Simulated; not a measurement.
# SiRu (triplet): the potential curve near its minimum, part 2 of 2

Wanted for SiRu (triplet): the potential curve near its minimum. Spin multiplicity 3.

Gaussian bases.

### Step 23. Bond length 1.9115 Å, r2SCAN-D4/def2-QZVPP

Contents of input.yaml:

```yaml
crystal:
  periodic: [false, false, false]
  atoms:
    - { symbol: Si, position_ang: [0.0, 0.0, 0.0] }
    - { symbol: Ru, position_ang: [0.0, 0.0, 1.9115] }
magnetization:
  spin_polarized: true
  initial_magnetization: 2
basis:
  gaussian: { orbitals: def2-QZVPP.json }
hamiltonian:
  xc: r2scan
  dispersion: d4
```

Started as:

```sh
$ dft run input.yaml --threads 4 --pin off --max-ram 10240MiB --backend cpu --events-out ev --progress --plain --runs-dir out
```

The program printed (excerpt; [...] marks lines left out):

```text
Warning: RAYON_NUM_THREADS=4 ignored (pool sized by the plan → 4); use --threads N
[...]
Functional definition: r2SCAN
[...]
744 factors; their error is unknown
[...]
mean field -10458.15927957 eV, -384.3302647293 hartree, gradient 4.2e-6 eV, S^2 2.051232; 6 other end points of the search recorded, 0 dependent functions left out
reference -10458.15929998 eV, -384.3302654793 hartree; 16, 14 occupied and 142, 144 virtual orbitals, 744 factors
Total energy: -10458.16911658 eV, -384.3306262326 hartree
```

It took 27 s on 4 threads of Intel Xeon at 2.50GHz (Skylake/Cascade Lake), shared host; peak memory 0.37 GiB.

### Step 24. Bond length 1.9842 Å, r2SCAN-D4/def2-QZVPP

input.yaml, as its differences from that of step 23:

```diff
@@ -4,3 +4,3 @@
     - { symbol: Si, position_ang: [0.0, 0.0, 0.0] }
-    - { symbol: Ru, position_ang: [0.0, 0.0, 1.9115] }
+    - { symbol: Ru, position_ang: [0.0, 0.0, 1.9842] }
 magnetization:
```

Started as:

```sh
$ dft run input.yaml --threads 4 --pin off --max-ram 10240MiB --backend cpu --events-out ev --progress --plain --runs-dir out
```

The program printed (excerpt; [...] marks lines left out):

```text
Warning: RAYON_NUM_THREADS=4 ignored (pool sized by the plan → 4); use --threads N
[...]
Functional definition: r2SCAN
[...]
744 factors; their error is unknown
[...]
mean field -10458.43528507 eV, -384.3404077443 hartree, gradient 7.3e-6 eV, S^2 2.077122; 10 other end points of the search recorded, 0 dependent functions left out
reference -10458.43530562 eV, -384.3404084994 hartree; 16, 14 occupied and 142, 144 virtual orbitals, 744 factors
Total energy: -10458.44512002 eV, -384.3407691719 hartree
```

It took 49 s on 4 threads of Intel Xeon at 2.50GHz (Skylake/Cascade Lake), shared host; peak memory 0.46 GiB.

### Step 25. Bond length 2.0362 Å, r2SCAN-D4/def2-QZVPP

input.yaml, as its differences from that of step 24:

```diff
@@ -4,3 +4,3 @@
     - { symbol: Si, position_ang: [0.0, 0.0, 0.0] }
-    - { symbol: Ru, position_ang: [0.0, 0.0, 1.9842] }
+    - { symbol: Ru, position_ang: [0.0, 0.0, 2.0362] }
 magnetization:
```

Started as:

```sh
$ dft run input.yaml --threads 4 --pin off --max-ram 10240MiB --backend cpu --events-out ev --progress --plain --runs-dir out
```

The program printed (excerpt; [...] marks lines left out):

```text
Warning: RAYON_NUM_THREADS=4 ignored (pool sized by the plan → 4); use --threads N
[...]
Functional definition: r2SCAN
[...]
744 factors; their error is unknown
[...]
mean field -10458.52506704 eV, -384.3437071707 hartree, gradient 1.7e-5 eV, S^2 2.106924; 11 other end points of the search recorded, 0 dependent functions left out
reference -10458.52508770 eV, -384.3437079299 hartree; 16, 14 occupied and 142, 144 virtual orbitals, 744 factors
Total energy: -10458.53490373 eV, -384.3440686627 hartree
```

It took 38 s on 4 threads of Intel Xeon at 2.50GHz (Skylake/Cascade Lake), shared host; peak memory 0.46 GiB.

### Step 26. Bond length 2.0777 Å, r2SCAN-D4/def2-QZVPP

input.yaml, as its differences from that of step 25:

```diff
@@ -4,3 +4,3 @@
     - { symbol: Si, position_ang: [0.0, 0.0, 0.0] }
-    - { symbol: Ru, position_ang: [0.0, 0.0, 2.0362] }
+    - { symbol: Ru, position_ang: [0.0, 0.0, 2.0777] }
 magnetization:
```

Started as:

```sh
$ dft run input.yaml --threads 4 --pin off --max-ram 10240MiB --backend cpu --events-out ev --progress --plain --runs-dir out
```

The program printed (excerpt; [...] marks lines left out):

```text
Warning: RAYON_NUM_THREADS=4 ignored (pool sized by the plan → 4); use --threads N
[...]
Functional definition: r2SCAN
[...]
744 factors; their error is unknown
[...]
mean field -10458.54668658 eV, -384.3445016743 hartree, gradient 2.0e-5 eV, S^2 2.140286; 13 other end points of the search recorded, 0 dependent functions left out
reference -10458.54670733 eV, -384.3445024369 hartree; 16, 14 occupied and 142, 144 virtual orbitals, 744 factors
Total energy: -10458.55652816 eV, -384.3448633455 hartree
```

Wall time 36 s (4 threads of Intel Xeon at 2.50GHz (Skylake/Cascade Lake), shared host); peak memory 0.42 GiB.

### Step 27. Bond length 2.1297 Å, r2SCAN-D4/def2-QZVPP

input.yaml, as its differences from that of step 26:

```diff
@@ -4,3 +4,3 @@
     - { symbol: Si, position_ang: [0.0, 0.0, 0.0] }
-    - { symbol: Ru, position_ang: [0.0, 0.0, 2.0777] }
+    - { symbol: Ru, position_ang: [0.0, 0.0, 2.1297] }
 magnetization:
```

Started as:

```sh
$ dft run input.yaml --threads 4 --pin off --max-ram 10240MiB --backend cpu --events-out ev --progress --plain --runs-dir out
```

The program printed (excerpt; [...] marks lines left out):

```text
Warning: RAYON_NUM_THREADS=4 ignored (pool sized by the plan → 4); use --threads N
[...]
Functional definition: r2SCAN
[...]
744 factors; their error is unknown
[...]
mean field -10458.52433695 eV, -384.3436803405 hartree, gradient 1.4e-5 eV, S^2 2.196732; 11 other end points of the search recorded, 0 dependent functions left out
reference -10458.52435781 eV, -384.3436811070 hartree; 16, 14 occupied and 142, 144 virtual orbitals, 744 factors
Total energy: -10458.53419181 eV, -384.3440424998 hartree
```

Wall time 34 s (4 threads of Intel Xeon at 2.50GHz (Skylake/Cascade Lake), shared host); peak memory 0.42 GiB.

### Step 28. Bond length 2.192 Å, r2SCAN-D4/def2-QZVPP

input.yaml, as its differences from that of step 27:

```diff
@@ -4,3 +4,3 @@
     - { symbol: Si, position_ang: [0.0, 0.0, 0.0] }
-    - { symbol: Ru, position_ang: [0.0, 0.0, 2.1297] }
+    - { symbol: Ru, position_ang: [0.0, 0.0, 2.192] }
 magnetization:
```

Started as:

```sh
$ dft run input.yaml --threads 4 --pin off --max-ram 10240MiB --backend cpu --events-out ev --progress --plain --runs-dir out
```

The program printed (excerpt; [...] marks lines left out):

```text
Warning: RAYON_NUM_THREADS=4 ignored (pool sized by the plan → 4); use --threads N
[...]
Functional definition: r2SCAN
[...]
744 factors; their error is unknown
[...]
mean field -10458.44256373 eV, -384.3406752302 hartree, gradient 8.0e-6 eV, S^2 2.286156; 11 other end points of the search recorded, 0 dependent functions left out
reference -10458.44258470 eV, -384.3406760008 hartree; 16, 14 occupied and 142, 144 virtual orbitals, 744 factors
Total energy: -10458.45245193 eV, -384.3410386147 hartree
```

Run time: 36 s. Hardware: 4 threads of Intel Xeon at 2.50GHz (Skylake/Cascade Lake), shared host; peak memory 0.42 GiB.

### Step 29. Bond length 2.2647 Å, r2SCAN-D4/def2-QZVPP

input.yaml, as its differences from that of step 28:

```diff
@@ -4,3 +4,3 @@
     - { symbol: Si, position_ang: [0.0, 0.0, 0.0] }
-    - { symbol: Ru, position_ang: [0.0, 0.0, 2.192] }
+    - { symbol: Ru, position_ang: [0.0, 0.0, 2.2647] }
 magnetization:
```

Started as:

```sh
$ dft run input.yaml --threads 4 --pin off --max-ram 10240MiB --backend cpu --events-out ev --progress --plain --runs-dir out
```

The program printed (excerpt; [...] marks lines left out):

```text
Warning: RAYON_NUM_THREADS=4 ignored (pool sized by the plan → 4); use --threads N
[...]
Functional definition: r2SCAN
[...]
744 factors; their error is unknown
[...]
mean field -10458.29423914 eV, -384.3352244020 hartree, gradient 7.9e-6 eV, S^2 2.412698; 11 other end points of the search recorded, 0 dependent functions left out
reference -10458.29426023 eV, -384.3352251770 hartree; 16, 14 occupied and 142, 144 virtual orbitals, 744 factors
Total energy: -10458.30420818 eV, -384.3355907572 hartree
```

Run time: 45 s. Hardware: 4 threads of Intel Xeon at 2.50GHz (Skylake/Cascade Lake), shared host; peak memory 0.46 GiB.

### Step 30. Bond length 2.3686 Å, r2SCAN-D4/def2-QZVPP

input.yaml, as its differences from that of step 29:

```diff
@@ -4,3 +4,3 @@
     - { symbol: Si, position_ang: [0.0, 0.0, 0.0] }
-    - { symbol: Ru, position_ang: [0.0, 0.0, 2.2647] }
+    - { symbol: Ru, position_ang: [0.0, 0.0, 2.3686] }
 magnetization:
```

Started as:

```sh
$ dft run input.yaml --threads 4 --pin off --max-ram 10240MiB --backend cpu --events-out ev --progress --plain --runs-dir out
```

The program printed (excerpt; [...] marks lines left out):

```text
Warning: RAYON_NUM_THREADS=4 ignored (pool sized by the plan → 4); use --threads N
[...]
Functional definition: r2SCAN
[...]
744 factors; their error is unknown
[...]
mean field -10458.02206507 eV, -384.3252221894 hartree, gradient 8.1e-6 eV, S^2 2.608191; 16 other end points of the search recorded, 0 dependent functions left out
reference -10458.02208634 eV, -384.3252229711 hartree; 16, 14 occupied and 142, 144 virtual orbitals, 744 factors
Total energy: -10458.03229607 eV, -384.3255981716 hartree
```

It took 72 s on 4 threads of Intel Xeon at 2.50GHz (Skylake/Cascade Lake), shared host; peak memory 0.47 GiB.

### Step 31. Bond length 1.8284 Å, B3LYP-D4/def2-QZVPP

Contents of input.yaml:

```yaml
crystal:
  periodic: [false, false, false]
  atoms:
    - { symbol: Si, position_ang: [0.0, 0.0, 0.0] }
    - { symbol: Ru, position_ang: [0.0, 0.0, 1.8284] }
magnetization:
  spin_polarized: true
  initial_magnetization: 2
basis:
  gaussian: { orbitals: def2-QZVPP.json }
hamiltonian:
  xc: { name: B3LYP }
  dispersion: d4
```

Started as:

```sh
$ dft run input.yaml --threads 4 --pin off --max-ram 10240MiB --backend cpu --events-out ev --progress --plain --runs-dir out
```

The program printed (excerpt; [...] marks lines left out):

```text
Warning: RAYON_NUM_THREADS=4 ignored (pool sized by the plan → 4); use --threads N
[...]
Functional definition: B3LYP
[...]
826 factors; their error is unknown
[...]
mean field -10458.62040680 eV, -384.3472108424 hartree, gradient 2.7e-5 eV, S^2 2.019182; 1 other end points of the search recorded, 0 dependent functions left out
reference -10458.62058856 eV, -384.3472175219 hartree; 16, 14 occupied and 142, 144 virtual orbitals, 826 factors
Total energy: -10458.71800624 eV, -384.3507975556 hartree
```

Wall time 6.5 s (4 threads of Intel Xeon at 2.50GHz (Skylake/Cascade Lake), shared host); peak memory 0.35 GiB.

### Step 32. Bond length 1.9115 Å, B3LYP-D4/def2-QZVPP

input.yaml, as its differences from that of step 31:

```diff
@@ -4,3 +4,3 @@
     - { symbol: Si, position_ang: [0.0, 0.0, 0.0] }
-    - { symbol: Ru, position_ang: [0.0, 0.0, 1.8284] }
+    - { symbol: Ru, position_ang: [0.0, 0.0, 1.9115] }
 magnetization:
```

Started as:

```sh
$ dft run input.yaml --threads 4 --pin off --max-ram 10240MiB --backend cpu --events-out ev --progress --plain --runs-dir out
```

The program printed (excerpt; [...] marks lines left out):

```text
Warning: RAYON_NUM_THREADS=4 ignored (pool sized by the plan → 4); use --threads N
[...]
Functional definition: B3LYP
[...]
826 factors; their error is unknown
[...]
mean field -10459.21833552 eV, -384.3691843174 hartree, gradient 1.8e-5 eV, S^2 2.028960; 3 other end points of the search recorded, 0 dependent functions left out
reference -10459.21851836 eV, -384.3691910368 hartree; 16, 14 occupied and 142, 144 virtual orbitals, 826 factors
Total energy: -10459.31583914 eV, -384.3727675094 hartree
```

It took 7.2 s on 4 threads of Intel Xeon at 2.50GHz (Skylake/Cascade Lake), shared host; peak memory 0.35 GiB.

### Step 33. Bond length 1.9842 Å, B3LYP-D4/def2-QZVPP

input.yaml, as its differences from that of step 32:

```diff
@@ -4,3 +4,3 @@
     - { symbol: Si, position_ang: [0.0, 0.0, 0.0] }
-    - { symbol: Ru, position_ang: [0.0, 0.0, 1.9115] }
+    - { symbol: Ru, position_ang: [0.0, 0.0, 1.9842] }
 magnetization:
```

Started as:

```sh
$ dft run input.yaml --threads 4 --pin off --max-ram 10240MiB --backend cpu --events-out ev --progress --plain --runs-dir out
```

The program printed (excerpt; [...] marks lines left out):

```text
Warning: RAYON_NUM_THREADS=4 ignored (pool sized by the plan → 4); use --threads N
[...]
Functional definition: B3LYP
[...]
826 factors; their error is unknown
[...]
mean field -10459.49173677 eV, -384.3792316281 hartree, gradient 1.3e-5 eV, S^2 2.044837; 4 other end points of the search recorded, 0 dependent functions left out
reference -10459.49192053 eV, -384.3792383812 hartree; 16, 14 occupied and 142, 144 virtual orbitals, 826 factors
Total energy: -10459.58917140 eV, -384.3828122847 hartree
```

It took 9.3 s on 4 threads of Intel Xeon at 2.50GHz (Skylake/Cascade Lake), shared host; peak memory 0.36 GiB.

### Step 34. Bond length 2.0362 Å, B3LYP-D4/def2-QZVPP

input.yaml, as its differences from that of step 33:

```diff
@@ -4,3 +4,3 @@
     - { symbol: Si, position_ang: [0.0, 0.0, 0.0] }
-    - { symbol: Ru, position_ang: [0.0, 0.0, 1.9842] }
+    - { symbol: Ru, position_ang: [0.0, 0.0, 2.0362] }
 magnetization:
```

Started as:

```sh
$ dft run input.yaml --threads 4 --pin off --max-ram 10240MiB --backend cpu --events-out ev --progress --plain --runs-dir out
```

The program printed (excerpt; [...] marks lines left out):

```text
Warning: RAYON_NUM_THREADS=4 ignored (pool sized by the plan → 4); use --threads N
[...]
Functional definition: B3LYP
[...]
826 factors; their error is unknown
[...]
mean field -10459.58128165 eV, -384.3825223419 hartree, gradient 2.4e-5 eV, S^2 2.063661; 4 other end points of the search recorded, 0 dependent functions left out
reference -10459.58146601 eV, -384.3825291170 hartree; 16, 14 occupied and 142, 144 virtual orbitals, 826 factors
Total energy: -10459.67869140 eV, -384.3861020840 hartree
```

Run time: 8.2 s. Hardware: 4 threads of Intel Xeon at 2.50GHz (Skylake/Cascade Lake), shared host; peak memory 0.36 GiB.

### Step 35. Bond length 2.0777 Å, B3LYP-D4/def2-QZVPP

input.yaml, as its differences from that of step 34:

```diff
@@ -4,3 +4,3 @@
     - { symbol: Si, position_ang: [0.0, 0.0, 0.0] }
-    - { symbol: Ru, position_ang: [0.0, 0.0, 2.0362] }
+    - { symbol: Ru, position_ang: [0.0, 0.0, 2.0777] }
 magnetization:
```

Started as:

```sh
$ dft run input.yaml --threads 4 --pin off --max-ram 10240MiB --backend cpu --events-out ev --progress --plain --runs-dir out
```

The program printed (excerpt; [...] marks lines left out):

```text
Warning: RAYON_NUM_THREADS=4 ignored (pool sized by the plan → 4); use --threads N
[...]
Functional definition: B3LYP
[...]
826 factors; their error is unknown
[...]
mean field -10459.60357206 eV, -384.3833414994 hartree, gradient 1.2e-5 eV, S^2 2.085427; 4 other end points of the search recorded, 0 dependent functions left out
reference -10459.60375685 eV, -384.3833482903 hartree; 16, 14 occupied and 142, 144 virtual orbitals, 826 factors
Total energy: -10459.70099128 eV, -384.3869215896 hartree
```

Wall time 8.3 s (4 threads of Intel Xeon at 2.50GHz (Skylake/Cascade Lake), shared host); peak memory 0.36 GiB.

### Step 36. Bond length 2.1297 Å, B3LYP-D4/def2-QZVPP

input.yaml, as its differences from that of step 35:

```diff
@@ -4,3 +4,3 @@
     - { symbol: Si, position_ang: [0.0, 0.0, 0.0] }
-    - { symbol: Ru, position_ang: [0.0, 0.0, 2.0777] }
+    - { symbol: Ru, position_ang: [0.0, 0.0, 2.1297] }
 magnetization:
```

Started as:

```sh
$ dft run input.yaml --threads 4 --pin off --max-ram 10240MiB --backend cpu --events-out ev --progress --plain --runs-dir out
```

The program printed (excerpt; [...] marks lines left out):

```text
Warning: RAYON_NUM_THREADS=4 ignored (pool sized by the plan → 4); use --threads N
[...]
Functional definition: B3LYP
[...]
826 factors; their error is unknown
[...]
mean field -10459.58287253 eV, -384.3825808054 hartree, gradient 1.5e-5 eV, S^2 2.123928; 4 other end points of the search recorded, 0 dependent functions left out
reference -10459.58305780 eV, -384.3825876142 hartree; 16, 14 occupied and 142, 144 virtual orbitals, 826 factors
Total energy: -10459.68036741 eV, -384.3861636762 hartree
```

Run time: 10 s. Hardware: 4 threads of Intel Xeon at 2.50GHz (Skylake/Cascade Lake), shared host; peak memory 0.4 GiB.

### Step 37. Bond length 2.192 Å, B3LYP-D4/def2-QZVPP

input.yaml, as its differences from that of step 36:

```diff
@@ -4,3 +4,3 @@
     - { symbol: Si, position_ang: [0.0, 0.0, 0.0] }
-    - { symbol: Ru, position_ang: [0.0, 0.0, 2.1297] }
+    - { symbol: Ru, position_ang: [0.0, 0.0, 2.192] }
 magnetization:
```

Started as:

```sh
$ dft run input.yaml --threads 4 --pin off --max-ram 10240MiB --backend cpu --events-out ev --progress --plain --runs-dir out
```

The program printed (excerpt; [...] marks lines left out):

```text
Warning: RAYON_NUM_THREADS=4 ignored (pool sized by the plan → 4); use --threads N
[...]
Functional definition: B3LYP
[...]
826 factors; their error is unknown
[...]
mean field -10459.50381432 eV, -384.3796754699 hartree, gradient 1.5e-5 eV, S^2 2.189309; 4 other end points of the search recorded, 0 dependent functions left out
reference -10459.50400012 eV, -384.3796822978 hartree; 16, 14 occupied and 142, 144 virtual orbitals, 826 factors
Total energy: -10459.60156008 eV, -384.3832675602 hartree
```

Wall time 10 s (4 threads of Intel Xeon at 2.50GHz (Skylake/Cascade Lake), shared host); peak memory 0.47 GiB.

### Step 38. Bond length 2.2647 Å, B3LYP-D4/def2-QZVPP

input.yaml, as its differences from that of step 37:

```diff
@@ -4,3 +4,3 @@
     - { symbol: Si, position_ang: [0.0, 0.0, 0.0] }
-    - { symbol: Ru, position_ang: [0.0, 0.0, 2.192] }
+    - { symbol: Ru, position_ang: [0.0, 0.0, 2.2647] }
 magnetization:
```

Started as:

```sh
$ dft run input.yaml --threads 4 --pin off --max-ram 10240MiB --backend cpu --events-out ev --progress --plain --runs-dir out
```

The program printed (excerpt; [...] marks lines left out):

```text
Warning: RAYON_NUM_THREADS=4 ignored (pool sized by the plan → 4); use --threads N
[...]
Functional definition: B3LYP
[...]
826 factors; their error is unknown
[...]
mean field -10459.35920681 eV, -384.3743612420 hartree, gradient 1.4e-5 eV, S^2 2.290207; 4 other end points of the search recorded, 0 dependent functions left out
reference -10459.35939313 eV, -384.3743680890 hartree; 16, 14 occupied and 142, 144 virtual orbitals, 826 factors
Total energy: -10459.45763954 eV, -384.3779785780 hartree
```

Wall time 11 s (4 threads of Intel Xeon at 2.50GHz (Skylake/Cascade Lake), shared host); peak memory 0.4 GiB.

### Step 39. Bond length 2.3686 Å, B3LYP-D4/def2-QZVPP

input.yaml, as its differences from that of step 38:

```diff
@@ -4,3 +4,3 @@
     - { symbol: Si, position_ang: [0.0, 0.0, 0.0] }
-    - { symbol: Ru, position_ang: [0.0, 0.0, 2.2647] }
+    - { symbol: Ru, position_ang: [0.0, 0.0, 2.3686] }
 magnetization:
```

Started as:

```sh
$ dft run input.yaml --threads 4 --pin off --max-ram 10240MiB --backend cpu --events-out ev --progress --plain --runs-dir out
```

The program printed (excerpt; [...] marks lines left out):

```text
Warning: RAYON_NUM_THREADS=4 ignored (pool sized by the plan → 4); use --threads N
[...]
Functional definition: B3LYP
[...]
826 factors; their error is unknown
[...]
mean field -10459.09280552 eV, -384.3645711753 hartree, gradient 1.5e-5 eV, S^2 2.459761; 4 other end points of the search recorded, 0 dependent functions left out
reference -10459.09299240 eV, -384.3645780430 hartree; 16, 14 occupied and 142, 144 virtual orbitals, 826 factors
Total energy: -10459.19361572 eV, -384.3682758817 hartree
```

Wall time 13 s (4 threads of Intel Xeon at 2.50GHz (Skylake/Cascade Lake), shared host); peak memory 0.47 GiB.

### Step 40. Geometries side by side

| level | Si1–Ru2 (Å) | rotational constants (MHz) | dipole (D) | CPU time |
| --- | --- | --- | --- | --- |
| PBE0-D4/def2-TZVPP | 2.0777 | 5333.3 | 1.36 | 56 s |

Constants are for the commonest isotopes at the equilibrium geometry; times are CPU times of the relaxations.

### Step 41. The curves

Energy above each level's lowest point, in eV:

| bond length (Å) | PBE0-D4/def2-QZVPP | PBE-D4/def2-QZVPP | r2SCAN-D4/def2-QZVPP | B3LYP-D4/def2-QZVPP |
| --- | --- | --- | --- | --- |
| 1.8284 | 0.9126 | 1.0757 | 0.9916 | 0.9830 |
| 1.9115 | 0.3424 | 0.4377 | 0.3874 | 0.3852 |
| 1.9842 | 0.0906 | 0.1363 | 0.1114 | 0.1118 |
| 2.0362 | 0.0141 | 0.0314 | 0.0216 | 0.0223 |
| 2.0777 | 0.0000 | 0.0000 | 0.0000 | 0.0000 |
| 2.1297 | 0.0277 | 0.0135 | 0.0223 | 0.0206 |
| 2.192 | 0.1104 | 0.0903 | 0.1041 | 0.0994 |
| 2.2647 | 0.2541 | 0.2406 | 0.2523 | 0.2434 |
| 2.3686 | 0.5145 | 0.5259 | 0.5242 | 0.5074 |

From a polynomial through each level's points:

| level | re (Å) | ωe (cm⁻¹) | CPU time of the points |
| --- | --- | --- | --- |
| PBE0-D4/def2-QZVPP | 2.0733 | 490 | 5.8 min |
| PBE-D4/def2-QZVPP | 2.0903 | 507 | 11 min |
| r2SCAN-D4/def2-QZVPP | 2.0807 | 501 | 21 min |
| B3LYP-D4/def2-QZVPP | 2.0820 | 495 | 4.7 min |

### Step 42. Outcome

This closing draws on all 2 parts.

| quantity | value |
| --- | --- |
| Si1–Ru2 at PBE0-D4/def2-TZVPP | 2.078 Å |
| re, B3LYP-D4/def2-QZVPP | 2.0820 Å |
| ωe, B3LYP-D4/def2-QZVPP | 495 cm⁻¹ |

In words: The minimum moves by 0.017 Å and the harmonic frequency by 17 cm⁻¹ across the levels. <S²> exceeds the pure value by up to 0.68: some mean fields break spin symmetry, which blurs their results. Heavy atoms carry effective core potentials in def2 sets, and spin-orbit coupling is left out.
